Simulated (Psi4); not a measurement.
# CH3ClGa (SMILES [CH3][Ga][Cl]) in Psi4

Aim: the energy of CH3ClGa.

Program for the calculation: Psi4 1.11.

8 further runs of the same task are left out: 6 for a known fault of the program, 2 that didn't finish.

### 1 The structure to begin with

The species is CH3ClGa (6 atoms), meant as a doublet with charge 0. SMILES: `[CH3][Ga][Cl]`. The shape is that of a PBE0-D4/def2-TZVP optimisation.

Bond lengths: C1–Ga2 2.001 Å, Ga2–Cl3 2.184 Å, C1–H4 1.092 Å, C1–H5 1.092 Å, C1–H6 1.088 Å. Angles: C1–Ga2–Cl3 114.5°, Ga2–C1–H4 107.3°, Ga2–C1–H5 107.3°, Ga2–C1–H6 111.7°, H4–C1–H5 109.3°, H4–C1–H6 110.5°, H5–C1–H6 110.5°.

### 2 The input as written

job.in reads:

```
memory 1600 MB

molecule molecule1 {
  0 2
  C     -0.431500     0.474800    -0.328300
  Ga     0.371800    -0.376700     1.294500
  Cl     1.780700    -1.989900     0.868900
  H     -0.944300    -0.310800    -0.887300
  H      0.391000     0.868200    -0.929500
  H     -1.125500     1.270500    -0.064400
  symmetry c1
}

set basis aug-cc-pVDZ
set reference uks
set scf_type df
set soscf true

energy("tpssh")
```

The run is started by

```
$ psi4 -n 1 job.in job.out
```

job.out:

```text
Psi4 1.11 release

   => Loading Basis Set <=

    Name: AUG-CC-PVDZ
    Role: ORBITAL
    Keyword: BASIS

         ---------------------------------------------------------
                                   SCF
                              UKS Reference
                        1 Threads,   1525 MiB Core
         ---------------------------------------------------------

  ==> Geometry <==

    Molecular point group: c1
    Full point group: C1

    Geometry (in Angstrom), charge = 0, multiplicity = 2:

       Center              X                  Y                   Z               Mass
    ------------   -----------------  -----------------  -----------------  -----------------
         C           -1.112857698570     1.214881847784    -1.285036280385    12.000000000000
         GA          -0.309557698570     0.363381847784     0.337763719615    68.925573500000
         CL           1.099342301430    -1.249818152216    -0.087836280385    34.968852682000
         H           -1.625657698570     0.429281847784    -1.844036280385     1.007825032230
         H           -0.290357698570     1.608281847784    -1.886236280385     1.007825032230
         H           -1.806857698570     2.010581847784    -1.021136280385     1.007825032230

  Running in c1 symmetry.

[... 79 lines left out ...]
    Weights Tolerance      =       1.00E-15
[... 40 lines left out ...]
  ==> Pre-Iterations <==

  SCF Guess: Superposition of Atomic Densities via on-the-fly atomic UHF (no occupation information).

   -------------------------
    Irrep   Nso     Nmo
   -------------------------
     A        113     113
   -------------------------
    Total     113     113
   -------------------------

  ==> Iterations <==

                           Total Energy        Delta E     RMS |[F,P]|

   @DF-UKS iter SAD: -2420.98028185275780   -2.42098e+03   0.00000e+00
   @DF-UKS iter   1: -2423.62346095309840   -2.64318e+00   1.26856e-02 DIIS/ADIIS
   @DF-UKS iter   2: -2384.50175838439236    3.91217e+01   9.31626e-02 DIIS/ADIIS
   @DF-UKS iter   3: -2423.26573192943624   -3.87640e+01   1.37027e-02 DIIS/ADIIS
   @DF-UKS iter   4: -2424.83676144036735   -1.57103e+00   3.32875e-03 DIIS/ADIIS

RuntimeError:
Fatal Error: Vx: UKS does not support rotated V builds for MGGA's

Printing out the relevant lines from the Psithon --> Python processed input file:
    core.IO.set_default_namespace("molecule1")
    core.set_global_option("BASIS", "aug-cc-pVDZ")
    core.set_global_option("REFERENCE", "uks")
    core.set_global_option("SCF_TYPE", "df")
    core.set_global_option("SOSCF", "true")
--> energy("tpssh")

!----------------------------------------------------------------------------------!
!                                                                                  !
! Fatal Error: Vx: UKS does not support rotated V builds for MGGA's                !
!                                                                                  !
!----------------------------------------------------------------------------------!

    Psi4 run time: 0:00:16.61
```

Wall time 18 s (1 thread of Intel Xeon at 2.60GHz (Ice Lake), shared host); peak memory 1.4 GiB.

### 3 What went wrong

The job broke off with an error.

The telling line is `Fatal Error: Vx: UKS does not support rotated V builds for MGGA's`. To mend it: soscf at its default in place of yes. As typed, the program can't run this.
